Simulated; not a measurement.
# Ti₃InC: a line through an energy map

One line of a two-coordinate grid on Ti3InC (Pm-3m, No. 221; 5 atoms in the cell): volume per atom is varied, at c/a of the conventional cell = 1.083.

Computed with an electronic-structure code (DFT PBE, scalar-relativistic, plane waves, PAW, unless a step's input says otherwise).

15 further runs of the same task are left out: 15 set aside as unsound or not needed.

## Step 1: The starting structure

The structure is cubic, space group Pm-3m (No. 221). Conventional cell: a = 4.246 Å, b = 4.246 Å, c = 4.246 Å, α = 90.00°, β = 90.00°, γ = 90.00°. Around Ti (site symmetry 4/mmm) lie 2 C at 2.12 Å. Around In (site symmetry m-3m) lie 12 Ti at 3.00 Å. C (site symmetry m-3m) has 6 Ti at 2.12 Å as nearest neighbours.

Coordinates:

```
Ti In C
1.0
     4.24618    0.00000    0.00000
     0.00000    4.24618    0.00000
     0.00000    0.00000    4.24618
Ti In C
3 1 1
Direct
  0.50000 0.50000 0.00000
  0.50000 0.00000 0.50000
  0.00000 0.50000 0.50000
  0.00000 0.00000 0.00000
  0.50000 0.50000 0.50000
```

It goes back to an entry of the Materials Project, which need not be the stable form.

It is the result of an earlier relaxation at this level (volume 15.31 Å³/atom; gap on the mesh: none (metal)).

## Step 2: The scan

The energy is mapped over volume and the cell's shape.

First coordinate, volume per atom: 7 values from 14.087 to 16.537 Å³. Second coordinate, c/a of the conventional cell: 7 values from 0.923 to 1.083.

Nothing else is relaxed (symmetry fixes all fractional coordinates). Energies count from the relaxed crystal. Points are written as (first, second).

## Step 3: Point (14.087 Å³, 1.083)

File input.yaml:

```yaml
crystal:
  lattice:
    - [4.0208684792, 0.0, 0.0]
    - [0.0, 4.0208684792, 0.0]
    - [0.0, 0.0, 4.3566109972]
  atoms:
    - { symbol: Ti, position: [0.5, 0.5, 0.0] }
    - { symbol: Ti, position: [0.5, 0.0, 0.5] }
    - { symbol: Ti, position: [0.0, 0.5, 0.5] }
    - { symbol: In, position: [0.0, 0.0, 0.0] }
    - { symbol: C, position: [0.5, 0.5, 0.5] }
basis:
  ecutwfc: 520.0
kpoints:
  mp_grid: { grid: [10, 10, 10] }
hamiltonian:
  xc: pbe
scf:
  occupations: { method: gaussian, width: 0.15 }
output:
  forces: true
  stress: true
  eigenvalues: true
```

Command:

```
$ dft run input.yaml --threads 2 --pin off --max-ram 4096MiB --backend cpu --events-out ev --progress --plain --runs-dir out
```

Standard output, shortened:

```text
Warning: RAYON_NUM_THREADS=2 ignored (pool sized by the plan → 2); use --threads N
[...]
Pseudopotentials: kind: paw
Pseudopotential: Ti, paw, valence charge 12, recommended cutoff 420 eV (normal), Ti.paw
Pseudopotential: In, paw, valence charge 13, recommended cutoff 420 eV (normal), In.paw
Pseudopotential: C, paw, valence charge 4, recommended cutoff 420 eV (normal), C.paw
Functional definition: PBE
[...]
Crystal: 5 atoms, lattice volume = 70.435 Å³
Basis set: ecut = 520 eV, 1913 PW (Γ), exchange–correlation on 60×60×72 points (8 copies of the dense FFT grid, shifted against one another)
Bands: 32, of which v1, the nominal top of the filled ones, is band 27 counted from 1 (26 counted from 0)
Symmetry: 16 space group operations
Space group: P4/mmm (ITA 123), of the structure as read, at distance tolerance 4.1e-5 Å
k-points: 126 of 1000
[...]
SCF iter   1: F=—  HF=-13350.117796 eV  |F-HF|=—  |Δ(HF+E_count)|=         —  Δρ=7.77e-3  dr2=5.99e-2  ethr=1.77e-3  ⟨swp⟩=4.9  Hψ=15966  notcnv=0
[...]
SCF iter   7: F=-13350.104605 eV  HF=-13350.104605 eV  |F-HF|=2.88e-9  |Δ(HF+E_count)|=   2.11e-8  Δρ=3.64e-6  dr2=8.11e-9  ethr=1.89e-10  ⟨swp⟩=6.0  Hψ=14324  notcnv=0
[...]
SCF converged after 7 iterations
Free energy (F): -13350.104605 eV
[...]
E sigma→0 (E₀):  -13350.081430 eV
Entropy (-TS):   -0.046350 eV (-9.270 meV/atom)
Fermi energy:    15.148319 eV
[...]
--- Forces (eV/Å), atoms counted from 1 ---
  atom   1  Ti     0.00000000     0.00000000     0.00000000
  atom   2  Ti     0.00000000     0.00000000     0.00000000
  atom   3  Ti     0.00000000    -0.00000000     0.00000000
  atom   4  In    -0.00000000     0.00000000     0.00000000
  atom   5  C      0.00000000    -0.00000000     0.00000000
[...]
--- Stress (GPa, compression-positive) ---
       22.930476       0.000000       0.000000
        0.000000      22.930476       0.000000
        0.000000       0.000000       1.914178
  P = ⅓ Tr σ = 15.9250 GPa (159.250 kbar)
--- Band table (eV; the first three rows and the last of 126) ---
[...]
```

Run time: 9.7 s. Hardware: 2 threads of Arm Neoverse V1, shared host; peak memory 0.57 GiB.

Energy on the map's scale: 103 meV/atom.

## Step 4: The run at (14.495 Å³, 1.083)

Edit input.yaml of step 3 so:

```diff
@@ -2,5 +2,5 @@
   lattice:
-    - [4.0208684792, 0.0, 0.0]
-    - [0.0, 4.0208684792, 0.0]
-    - [0.0, 0.0, 4.3566109972]
+    - [4.0593182641, 0.0, 0.0]
+    - [0.0, 4.0593182641, 0.0]
+    - [0.0, 0.0, 4.3982713392]
   atoms:
```

Command:

```
$ dft run input.yaml --threads 2 --pin off --max-ram 4096MiB --backend cpu --events-out ev --progress --plain --runs-dir out
```

Standard output, shortened:

```text
[...]
SCF converged after 7 iterations
Free energy (F): -13350.270896 eV
[...]
E sigma→0 (E₀):  -13350.246833 eV
Entropy (-TS):   -0.048126 eV (-9.625 meV/atom)
Fermi energy:    14.663775 eV
[...]
--- Forces (eV/Å), atoms counted from 1 ---
  atom   1  Ti     0.00000000    -0.00000000    -0.00000000
  atom   2  Ti     0.00000000    -0.00000000    -0.00000000
  atom   3  Ti     0.00000000     0.00000000     0.00000000
  atom   4  In    -0.00000000     0.00000000     0.00000000
  atom   5  C      0.00000000    -0.00000000    -0.00000000
[...]
--- Stress (GPa, compression-positive) ---
       16.679390      -0.000000      -0.000000
       -0.000000      16.679390       0.000000
       -0.000000       0.000000      -2.388319
  P = ⅓ Tr σ = 10.3235 GPa (103.235 kbar)
--- Band table (eV; the first three rows and the last of 126) ---
[...]
```

Wall time 10 s (2 threads of Arm Neoverse V1, shared host); peak memory 0.58 GiB.

That is 69 meV/atom from the zero.

## Step 5: Point (15.312 Å³, 1.083)

Edit input.yaml of step 4 so:

```diff
@@ -2,5 +2,5 @@
   lattice:
-    - [4.0593182641, 0.0, 0.0]
-    - [0.0, 4.0593182641, 0.0]
-    - [0.0, 0.0, 4.3982713392]
+    - [4.134172289, 0.0, 0.0]
+    - [0.0, 4.134172289, 0.0]
+    - [0.0, 0.0, 4.4793756751]
   atoms:
```

Command:

```
$ dft run input.yaml --threads 2 --pin off --max-ram 4096MiB --backend cpu --events-out ev --progress --plain --runs-dir out
```

Standard output, shortened:

```text
Warning: RAYON_NUM_THREADS=2 ignored (pool sized by the plan → 2); use --threads N
[...]
Pseudopotentials: kind: paw
Pseudopotential: Ti, paw, valence charge 12, recommended cutoff 420 eV (normal), Ti.paw
Pseudopotential: In, paw, valence charge 13, recommended cutoff 420 eV (normal), In.paw
Pseudopotential: C, paw, valence charge 4, recommended cutoff 420 eV (normal), C.paw
Functional definition: PBE
[...]
Crystal: 5 atoms, lattice volume = 76.559 Å³
Basis set: ecut = 520 eV, 2081 PW (Γ), exchange–correlation on 64×64×72 points (8 copies of the dense FFT grid, shifted against one another)
Bands: 32, of which v1, the nominal top of the filled ones, is band 27 counted from 1 (26 counted from 0)
Symmetry: 16 space group operations
Space group: P4/mmm (ITA 123), of the structure as read, at distance tolerance 4.2e-5 Å
k-points: 126 of 1000
[...]
SCF iter   1: F=—  HF=-13350.422933 eV  |F-HF|=—  |Δ(HF+E_count)|=         —  Δρ=7.08e-3  dr2=4.62e-2  ethr=1.77e-3  ⟨swp⟩=4.8  Hψ=15919  notcnv=0
[...]
SCF iter   7: F=-13350.412120 eV  HF=-13350.412120 eV  |F-HF|=6.21e-9  |Δ(HF+E_count)|=   1.26e-8  Δρ=3.93e-6  dr2=1.28e-8  ethr=1.89e-10  ⟨swp⟩=5.8  Hψ=14251  notcnv=0
[...]
SCF converged after 7 iterations
Free energy (F): -13350.412120 eV
[...]
E sigma→0 (E₀):  -13350.386309 eV
Entropy (-TS):   -0.051622 eV (-10.324 meV/atom)
Fermi energy:    13.764716 eV
[...]
--- Forces (eV/Å), atoms counted from 1 ---
  atom   1  Ti     0.00000000     0.00000000     0.00000000
  atom   2  Ti     0.00000000    -0.00000000     0.00000000
  atom   3  Ti     0.00000000    -0.00000000     0.00000000
  atom   4  In    -0.00000000     0.00000000     0.00000000
  atom   5  C      0.00000000     0.00000000     0.00000000
[...]
--- Stress (GPa, compression-positive) ---
        6.392588       0.000000       0.000000
        0.000000       6.392588       0.000000
        0.000000       0.000000      -9.259362
  P = ⅓ Tr σ = 1.1753 GPa (11.753 kbar)
--- Band table (eV; the first three rows and the last of 126) ---
[...]
```

It took 11 s on 2 threads of Arm Neoverse V1, shared host; peak memory 0.59 GiB.

That is 41 meV/atom from the zero.

## Step 6: Point (15.720 Å³, 1.083)

Edit input.yaml of step 5 so:

```diff
@@ -2,5 +2,5 @@
   lattice:
-    - [4.134172289, 0.0, 0.0]
-    - [0.0, 4.134172289, 0.0]
-    - [0.0, 0.0, 4.4793756751]
+    - [4.1705936418, 0.0, 0.0]
+    - [0.0, 4.1705936418, 0.0]
+    - [0.0, 0.0, 4.5188382109]
   atoms:
@@ -23 +23,5 @@
   eigenvalues: true
+  write_density: true
+  write_potential: true
+  elf: true
+  volumetric_format: npy
```

Command:

```
$ dft run input.yaml --threads 2 --pin off --max-ram 4096MiB --backend cpu --events-out ev --progress --plain --runs-dir out
```

Standard output, shortened:

```text
[...]
SCF converged after 7 iterations
Free energy (F): -13350.402884 eV
[...]
E sigma→0 (E₀):  -13350.376214 eV
Entropy (-TS):   -0.053341 eV (-10.668 meV/atom)
Fermi energy:    13.347382 eV
[...]
--- Forces (eV/Å), atoms counted from 1 ---
  atom   1  Ti     0.00000000     0.00000000     0.00000000
  atom   2  Ti     0.00000000     0.00000000     0.00000000
  atom   3  Ti     0.00000000     0.00000000     0.00000000
  atom   4  In    -0.00000000     0.00000000     0.00000000
  atom   5  C      0.00000000    -0.00000000     0.00000000
[...]
--- Stress (GPa, compression-positive) ---
        2.179390       0.000000       0.000000
        0.000000       2.179390       0.000000
        0.000000       0.000000     -11.979929
  P = ⅓ Tr σ = -2.5404 GPa (-25.404 kbar)
--- Band table (eV; the first three rows and the last of 126) ---
[...]
```

Wall time 15 s (2 threads of Arm Neoverse V1, shared host); peak memory 0.59 GiB.

Density in a lattice plane of the grid's cell (edges 4.17 and 4.52 Å, at 0.500 of the third edge), which holds Ti and C.

Ten even steps from ' ' (0.12 e/Å³) to '@' (9.98 e/Å³):
```
              ..--**%%@@%%**--..            
                ..--++++++--..              
                  ....::....                
                                            
                                            
                                            
::....                                  ....
**++--..          ..........          ..--++
@@%%**--..      ..............      ..--**%%
@@@@##--..      ..............      ..--##@@
@@%%**--..      ..............      ..--**%%
**++--..          ..........          ..--++
::....                                  ....
                                            
                                            
                                            
                  ....::....                
                ..--++++++--..              
              ..--**%%@@%%**--..            
              ..--##@@@@@@##--..            
```
Columns run along the first of these edges and rows up along the second, over one cell in 22 and 20 even steps from the bottom left corner. Atoms in the plane (fractional): Ti at (0.50, 0.00), Ti at (0.00, 0.50), C at (0.50, 0.50).

ELF in the same plane.

Ten even steps from ' ' (0.02) to '@' (0.77):
```
****++--..  ..++####==::==####++..  ..--++**
++++++--::....--**##########**--....::--++++
======--::......--++++**++++--......::--====
::::::::::::::......::::::......::::::::::::
........::::--------::::::--------::::......
----......::==**##############**==::......--
####++::..::++%%@@@@@@@@@@@@@@%%++::..::++##
####%%++::::++%%@@@@%%##%%@@@@%%++::::++%%##
::==####==::++%%@@##==--==##@@%%++::==####==
  ..**##==::++%%@@**::  ::**@@%%++::==##**..
::==####==::++%%@@##==--==##@@%%++::==####==
####%%++::::++%%@@@@%%##%%@@@@%%++::::++%%##
####++::..::++%%@@@@@@@@@@@@@@%%++::..::++##
----......::==**##############**==::......--
........::::--------::::::--------::::......
::::::::::::::......::::::......::::::::::::
======--::......--++++**++++--......::--====
++++++--::....--**##########**--....::--++++
****++--..  ..++####==::==####++..  ..--++**
****++--..  ::++##++..  ..++##++::  ..--++**
```
Columns run along the first of these edges and rows up along the second, over one cell in 22 and 20 even steps from the bottom left corner. Atoms in the plane (fractional): Ti at (0.50, 0.00), Ti at (0.00, 0.50), C at (0.50, 0.50).

Both are smooth fields of the valence electrons: close to the nuclei they are not physical.

The highest ELF values outside the cores: 0.81 in the shell around C, 0.7 Å from C; 0.60 between the atoms, 2.1 Å from Ti.

On the map this point reads 43 meV/atom.

## Step 7: Point (16.128 Å³, 1.083)

Edit input.yaml of step 6 so:

```diff
@@ -2,5 +2,5 @@
   lattice:
-    - [4.1705936418, 0.0, 0.0]
-    - [0.0, 4.1705936418, 0.0]
-    - [0.0, 0.0, 4.5188382109]
+    - [4.2063673828, 0.0, 0.0]
+    - [0.0, 4.2063673828, 0.0]
+    - [0.0, 0.0, 4.5575990592]
   atoms:
@@ -23,5 +23 @@
   eigenvalues: true
-  write_density: true
-  write_potential: true
-  elf: true
-  volumetric_format: npy
```

Command:

```
$ dft run input.yaml --threads 2 --pin off --max-ram 4096MiB --backend cpu --events-out ev --progress --plain --runs-dir out
```

Standard output, shortened:

```text
[...]
SCF converged after 7 iterations
Free energy (F): -13350.349451 eV
[...]
E sigma→0 (E₀):  -13350.321930 eV
Entropy (-TS):   -0.055042 eV (-11.008 meV/atom)
Fermi energy:    12.949682 eV
[...]
--- Forces (eV/Å), atoms counted from 1 ---
  atom   1  Ti     0.00000000    -0.00000000     0.00000000
  atom   2  Ti     0.00000000    -0.00000000     0.00000000
  atom   3  Ti     0.00000000    -0.00000000     0.00000000
  atom   4  In    -0.00000000     0.00000000     0.00000000
  atom   5  C      0.00000000     0.00000000     0.00000000
[...]
--- Stress (GPa, compression-positive) ---
       -1.514360       0.000000       0.000000
        0.000000      -1.514360       0.000000
        0.000000       0.000000     -14.308348
  P = ⅓ Tr σ = -5.7790 GPa (-57.790 kbar)
--- Band table (eV; the first three rows and the last of 126) ---
[...]
```

Run time: 11 s. Hardware: 2 threads of Arm Neoverse V1, shared host; peak memory 0.61 GiB.

That is 54 meV/atom from the zero.

## Step 8: Grid point (16.537 Å³, 1.083)

Edit input.yaml of step 7 so:

```diff
@@ -2,5 +2,5 @@
   lattice:
-    - [4.2063673828, 0.0, 0.0]
-    - [0.0, 4.2063673828, 0.0]
-    - [0.0, 0.0, 4.5575990592]
+    - [4.241628271, 0.0, 0.0]
+    - [0.0, 4.241628271, 0.0]
+    - [0.0, 0.0, 4.5958042316]
   atoms:
```

Command:

```
$ dft run input.yaml --threads 2 --pin off --max-ram 4096MiB --backend cpu --events-out ev --progress --plain --runs-dir out
```

Standard output, shortened:

```text
Warning: RAYON_NUM_THREADS=2 ignored (pool sized by the plan → 2); use --threads N
[...]
Pseudopotentials: kind: paw
Pseudopotential: Ti, paw, valence charge 12, recommended cutoff 420 eV (normal), Ti.paw
Pseudopotential: In, paw, valence charge 13, recommended cutoff 420 eV (normal), In.paw
Pseudopotential: C, paw, valence charge 4, recommended cutoff 420 eV (normal), C.paw
Functional definition: PBE
[...]
Crystal: 5 atoms, lattice volume = 82.685 Å³
Basis set: ecut = 520 eV, 2225 PW (Γ), exchange–correlation on 64×64×72 points (8 copies of the dense FFT grid, shifted against one another)
Bands: 32, of which v1, the nominal top of the filled ones, is band 27 counted from 1 (26 counted from 0)
Symmetry: 16 space group operations
Space group: P4/mmm (ITA 123), of the structure as read, at distance tolerance 4.4e-5 Å
k-points: 126 of 1000
[...]
SCF iter   1: F=—  HF=-13350.267973 eV  |F-HF|=—  |Δ(HF+E_count)|=         —  Δρ=7.67e-3  dr2=6.52e-2  ethr=1.77e-3  ⟨swp⟩=4.6  Hψ=15872  notcnv=0
[...]
SCF iter   7: F=-13350.257211 eV  HF=-13350.257211 eV  |F-HF|=1.77e-8  |Δ(HF+E_count)|=   4.06e-8  Δρ=6.23e-6  dr2=3.19e-8  ethr=1.89e-10  ⟨swp⟩=6.5  Hψ=15507  notcnv=0
[...]
SCF converged after 7 iterations
Free energy (F): -13350.257211 eV
[...]
E sigma→0 (E₀):  -13350.228845 eV
Entropy (-TS):   -0.056732 eV (-11.346 meV/atom)
Fermi energy:    12.569135 eV
[...]
--- Forces (eV/Å), atoms counted from 1 ---
  atom   1  Ti    -0.00000000    -0.00000000    -0.00000000
  atom   2  Ti     0.00000000    -0.00000000    -0.00000000
  atom   3  Ti     0.00000000     0.00000000     0.00000000
  atom   4  In    -0.00000000     0.00000000     0.00000000
  atom   5  C      0.00000000    -0.00000000    -0.00000000
[...]
--- Stress (GPa, compression-positive) ---
       -4.762112      -0.000000      -0.000000
       -0.000000      -4.762112       0.000000
       -0.000000       0.000000     -16.302902
  P = ⅓ Tr σ = -8.6090 GPa (-86.090 kbar)
--- Band table (eV; the first three rows and the last of 126) ---
[...]
```

Wall time 12 s (2 threads of Arm Neoverse V1, shared host); peak memory 0.61 GiB.

That is 72 meV/atom from the zero.

## Step 9: What came out

| volume per atom (Å³) | step | energy (meV/atom) | slope (meV/atom per Å³) | pressure (GPa) |
| --- | --- | --- | --- | --- |
| 14.087 | 3 | 103 | −99 | 15.9 |
| 14.495 | 4 | 69 | −64 | 10.3 |
| 14.903 | – | 49 | −34 | 5.4 |
| 15.312 | 5 | 41 | −7 | 1.2 |
| 15.720 | 6 | 43 | 16 | −2.5 |
| 16.128 | 7 | 54 | 36 | −5.8 |
| 16.537 | 8 | 72 | 54 | −8.6 |

Energies count from the relaxed crystal. Rows without a step come from runs not printed here or follow by symmetry. Slopes come from the forces (and the stress, where the cell changes), not from differences of energies.

The lowest point of the line is at 15.312 Å³, 41 meV/atom from the zero. Energies and slopes round the minimum, fitted together, put the minimum at 15.4341 Å³, with a curvature of about 58 meV/atom per (Å³)². V·d²E/dV² there is about 140 GPa, a bulk modulus under this line's constraint. The highest point computed, at 14.087 Å³, lies 62 meV/atom above the lowest. This is one cut through a surface in two coordinates; the map's lowest point lies off it.
